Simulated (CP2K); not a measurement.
# A workflow on CH5BN2 (SMILES [H]/N=C/BN)

Aim: a structure relaxation (PM3), then a short trajectory (PM3) of CH5BN2. 

The results are computed with CP2K 2026.2.

1 further run of the same task is left out (set aside as unsound or not needed).

### Step 1. Starting point

CH5BN2 has 9 atoms, charge 0, and is taken as a singlet. As SMILES, `[H]/N=C/BN`. The shape is that of a GFN2-xTB optimisation. This is one conformer, not always the lowest. The run starts from this shape.

Bond lengths: N1–C2 1.262 Å, C2–B3 1.578 Å, B3–N4 1.379 Å, N1–H5 1.022 Å, C2–H6 1.109 Å, B3–H7 1.167 Å, N4–H8 1.006 Å, N4–H9 1.008 Å. Angles: N1–C2–B3 121.8°, C2–B3–N4 117.7°, N1–C2–H6 121.2°, B3–C2–H6 117.0°, C2–N1–H5 116.0°, C2–B3–H7 121.9°, N4–B3–H7 120.4°, B3–N4–H8 124.0°, B3–N4–H9 123.4°, H8–N4–H9 112.6°.

### Step 2. A structure relaxation at PM3 (run 1)

molecule.xyz reads:

```xyz
9

N     -0.031990     1.283580    -1.629630
C     -0.230510     0.771990    -0.493260
B      0.410700    -0.609200    -0.078590
N      0.114120    -1.102320     1.174700
H     -0.490000     2.180810    -1.804170
H     -0.867470     1.277500     0.261450
H      1.113110    -1.203260    -0.796630
H      0.468740    -1.971880     1.536500
H     -0.486690    -0.627240     1.829640
```

gas.inp reads:

```
&FORCE_EVAL
   METHOD Quickstep
   &DFT
      CHARGE 0
      MULTIPLICITY 1
      # Quickstep
      &QS
         METHOD PM3
         EPS_DEFAULT 1.0E-10
         &SE
            &COULOMB
               CUTOFF [angstrom] 50
               RC_RANGE [angstrom] 0
            &END COULOMB
            &EXCHANGE
               CUTOFF [angstrom] 50
               RC_RANGE [angstrom] 0
            &END EXCHANGE
         &END SE
      &END QS
      # isolated system
      &POISSON
         PERIODIC NONE
         POISSON_SOLVER ANALYTIC
      &END POISSON
      # self-consistent field
      &SCF
         SCF_GUESS ATOMIC
         EPS_SCF 1.0E-06
         MAX_SCF 150
         ADDED_MOS 4
         &DIAGONALIZATION
            ALGORITHM STANDARD
         &END DIAGONALIZATION
         &MIXING
            METHOD DIRECT_P_MIXING
            ALPHA 0.4
         &END MIXING
      &END SCF
      &PRINT
         &MOMENTS
            PERIODIC F
            REFERENCE COM
            MAX_MOMENT 1
         &END MOMENTS
         &MULLIKEN OFF
         &END MULLIKEN
         &HIRSHFELD OFF
         &END HIRSHFELD
      &END PRINT
   &END DFT
   &SUBSYS
      # box in angstrom
      &CELL
         ABC [angstrom] 14 16.2 15.6
         PERIODIC NONE
      &END CELL
      &TOPOLOGY
         COORD_FILE_NAME molecule.xyz
         COORD_FILE_FORMAT XYZ
         &CENTER_COORDINATES
         &END CENTER_COORDINATES
      &END TOPOLOGY
   &END SUBSYS
&END FORCE_EVAL

&MOTION
   &GEO_OPT
      OPTIMIZER LBFGS
      MAX_ITER 100
      MAX_FORCE 4.5E-04
      RMS_FORCE 3.0E-04
   &END GEO_OPT
   &PRINT
      &TRAJECTORY
         &EACH
            GEO_OPT 1
         &END EACH
      &END TRAJECTORY
      &FORCES ON
         &EACH
            GEO_OPT 1
         &END EACH
      &END FORCES
      &RESTART OFF
      &END RESTART
      &RESTART_HISTORY OFF
      &END RESTART_HISTORY
   &END PRINT
&END MOTION

&GLOBAL
   PROJECT_NAME gas
   RUN_TYPE GEO_OPT
   PRINT_LEVEL LOW
&END GLOBAL
```

Launch:

```
$ OMP_NUM_THREADS=1 cp2k.psmp -i gas.inp -o gas.out
```

What it wrote:

```text
CP2K| version string:                                       CP2K version 2026.2
[...]
 GLOBAL| Method name                                                        CP2K
[...]
 GLOBAL| Run type                                                        GEO_OPT
[...]
                             - Atoms:                                          9
[...]
                             - Spherical basis functions:                     21
[...]
 Number of electrons:                                                         22
[...]
     1 P_Mix/Diag. 0.40E+00    0.0     0.78679904       -15.4009424300 -1.54E+01
[...]
  *** SCF run converged in    17 steps ***
[...]
 ENERGY| Total FORCE_EVAL ( QS ) energy [hartree]            -21.246885933342327
[...]
 OPT| Step number                                                              1
[...]
 OPT| Total energy [hartree]                                      -21.2487536199
[...]
 OPT| Step number                                                             18
[...]
 OPT| Total energy [hartree]                                      -21.2497272840
[...]
 OPT| Step number                                                             19
[...]
 OPT| Total energy [hartree]                                      -21.2497294471
[...]
 ***                    GEOMETRY OPTIMIZATION COMPLETED                      ***
[...]
     9 DIIS/Diag.  0.13E-06    0.0     0.00000052       -21.2497294471 -1.37E-12
  *** SCF run converged in     9 steps ***
  Core-core repulsion energy [eV]:                           1220.51884889695930
  Core Hamiltonian energy [eV]:                              -886.79707653121557
  Two-electron integral energy [eV]:                        -1823.91263439852673
  Electronic energy [eV]:                                   -1798.75339373047859
  Total energy [eV]:                                         -578.23454483351964
  Atomic reference energy [eV]:                               578.32597434738614
  Heat of formation [kcal/mol]:                                 2.10841484481409
[...]
 SE_DIPOLE| Moment [Debye]          1.30229638       0.18516461      -3.04943275
 SE_DIPOLE| Derivative [a.u.]       0.00000000       0.00000000       0.00000000
 ENERGY| Total FORCE_EVAL ( QS ) energy [hartree]            -21.249729447118881
[...]
```

It took 0.97 s on 1 thread of Arm Neoverse N1, shared host; peak memory 0.14 GiB.

Step by step:

```
step  energy from the first frame kept (eV)  largest force (eV/Å)
   1                                 0.0000                1.0674
   2                                -0.0116                0.3724
   3                                -0.0153                0.1719
   4                                -0.0165                0.1519
   5                                -0.0195                0.1855
   6                                -0.0222                0.2878
   7                                -0.0239                0.0931
   8                                -0.0245                0.0604
   9                                -0.0248                0.0502
  10                                -0.0249                0.1906
  11                                -0.0252                0.0728
  12                                -0.0255                0.0576
  13                                -0.0257                0.0603
  14                                -0.0260                0.0625
  15                                -0.0262                0.0781
  16                                -0.0264                0.0313
  17                                -0.0264                0.0309
  18                                -0.0265                0.0804
  19                                -0.0266                0.0271
  20                                -0.0266                0.0271
```

After the run. Bond lengths: N1–C2 1.278 Å, C2–B3 1.564 Å, B3–N4 1.384 Å, N1–H5 0.989 Å, C2–H6 1.100 Å, B3–H7 1.197 Å, N4–H8 0.986 Å, N4–H9 0.988 Å. Angles: N1–C2–B3 119.1°, C2–B3–N4 118.8°, N1–C2–H6 123.1°, B3–C2–H6 117.8°, C2–N1–H5 117.1°, C2–B3–H7 121.2°, N4–B3–H7 120.0°, B3–N4–H8 122.7°, B3–N4–H9 121.0°, H8–N4–H9 116.3°.

### Step 3. A short trajectory at PM3 (LANGEVIN dynamics) (run 2)

molecule.xyz reads:

```xyz
9

N      6.851348     9.260766     6.166124
C      6.623405     8.781874     7.328813
B      7.264486     7.411580     7.726705
N      6.990132     6.884836     8.976725
H      6.431224    10.128270     5.945561
H      5.992495     9.288210     8.073803
H      7.982188     6.820428     6.972637
H      7.361476     6.025029     9.284874
H      6.397877     7.358802     9.610153
```

mol.inp reads:

```
&FORCE_EVAL
  METHOD QS
  &DFT
    &QS
      METHOD PM3
      EPS_DEFAULT 1.0E-10
      &SE
        &COULOMB
          CUTOFF [angstrom] 50
          RC_RANGE [angstrom] 0
        &END COULOMB
        &EXCHANGE
          CUTOFF [angstrom] 50
          RC_RANGE [angstrom] 0
        &END EXCHANGE
      &END SE
    &END QS
    &POISSON
      PERIODIC NONE
      POISSON_SOLVER ANALYTIC
    &END POISSON
    &SCF
      SCF_GUESS ATOMIC
      EPS_SCF 1.0E-06
      MAX_SCF 150
      ADDED_MOS 4
      &DIAGONALIZATION
        ALGORITHM STANDARD
      &END DIAGONALIZATION
      &MIXING
        METHOD DIRECT_P_MIXING
        ALPHA 0.4
      &END MIXING
    &END SCF
    &PRINT
      &MOMENTS
        PERIODIC F
        REFERENCE COM
        MAX_MOMENT 1
      &END MOMENTS
      &MULLIKEN OFF
      &END MULLIKEN
      &HIRSHFELD OFF
      &END HIRSHFELD
    &END PRINT
  &END DFT
  &SUBSYS
    &CELL
      ABC 14 16.1 15.7
      PERIODIC NONE
    &END CELL
    &TOPOLOGY
      COORD_FILE_NAME molecule.xyz
      COORD_FILE_FORMAT XYZ
      &CENTER_COORDINATES
      &END CENTER_COORDINATES
    &END TOPOLOGY
  &END SUBSYS
&END FORCE_EVAL

&MOTION
  &MD
    ENSEMBLE LANGEVIN
    STEPS 50
    TIMESTEP 0.25
    TEMPERATURE 800
    &LANGEVIN
      GAMMA 0.01
    &END LANGEVIN
  &END MD
  &PRINT
    &TRAJECTORY
      &EACH
        MD 1
      &END EACH
    &END TRAJECTORY
    &FORCES ON
      &EACH
        MD 1
      &END EACH
    &END FORCES
    &RESTART OFF
    &END RESTART
    &RESTART_HISTORY OFF
    &END RESTART_HISTORY
  &END PRINT
&END MOTION

&GLOBAL
  PROJECT mol
  RUN_TYPE MD
  PRINT_LEVEL LOW
  SEED 6403
&END GLOBAL
```

Launch:

```
$ OMP_NUM_THREADS=1 cp2k.psmp mol.inp > mol.out
```

What it wrote:

```text
CP2K| version string:                                       CP2K version 2026.2
[...]
 GLOBAL| Method name                                                        CP2K
[...]
 GLOBAL| Run type                                                             MD
[...]
                             - Atoms:                                          9
[...]
                             - Spherical basis functions:                     21
[...]
 Number of electrons:                                                         22
[...]
     1 P_Mix/Diag. 0.40E+00    0.0     0.79067779       -15.3897361587 -1.54E+01
[...]
  *** SCF run converged in    17 steps ***
[...]
 ENERGY| Total FORCE_EVAL ( QS ) energy [hartree]            -21.249729447488711
[...]
 MD| Step number                                                               1
[...]
    10 DIIS/Diag.  0.11E-06    0.0     0.00000041       -21.2413700565 -5.06E-12
  *** SCF run converged in    10 steps ***
  Core-core repulsion energy [eV]:                           1235.78295519580570
  Core Hamiltonian energy [eV]:                              -888.11002344906012
  Two-electron integral energy [eV]:                        -1851.36001198930489
  Electronic energy [eV]:                                   -1813.79002944371268
  Total energy [eV]:                                         -578.00707424790687
  Atomic reference energy [eV]:                               578.32597434738614
  Heat of formation [kcal/mol]:                                 7.35401158029468
[...]
 SE_DIPOLE| Moment [Debye]          1.69445111       0.23879463      -2.50723361
 SE_DIPOLE| Derivative [a.u.]      -0.00003700       0.00015539       0.00001641
 ENERGY| Total FORCE_EVAL ( QS ) energy [hartree]            -21.241370056549023
[...]
 MD| Temperature [K]                             661.045645           529.771171
[...]
```

It took 1.7 s on 1 thread of Arm Neoverse N1, shared host; peak memory 0.14 GiB.

Steps, from the record of the run:

```csv
step,potential energy change (eV),largest force (eV/Å),temperature (K)
0,0.0000,0.0271,800
3,0.0171,0.8694,756
6,0.0639,1.7027,667
9,0.1332,2.5273,626
12,0.2120,3.3175,547
15,0.2866,3.9255,563
18,0.3548,4.3712,485
21,0.4081,4.6322,452
24,0.4529,4.9599,402
27,0.4847,5.0924,330
30,0.4890,5.0276,377
33,0.4601,4.6921,446
36,0.4154,4.1164,473
39,0.3719,3.4785,513
42,0.3265,3.0853,554
45,0.2894,2.9813,567
48,0.2521,2.8048,626
50,0.2275,2.6752,661
```

### Step 4. What came out

| quantity | value |
| --- | --- |
| run 1, PM3: total energy at the end | -21.24973 Eh |
| run 1, PM3: dipole moment | 3.32 D |
| run 1, PM3: heat of formation | 2.1 kcal/mol |
| run 2, PM3: potential energy of the last frame | -21.24137 Eh |

**Reading.** The optimisation (run 1, PM3) took 19 steps. The run spans only 12 fs, so it is not equilibrated: the temperature averages 486 K over its second half, against 800 K at the start, as kinetic energy flows into the vibrations of a start near a minimum.
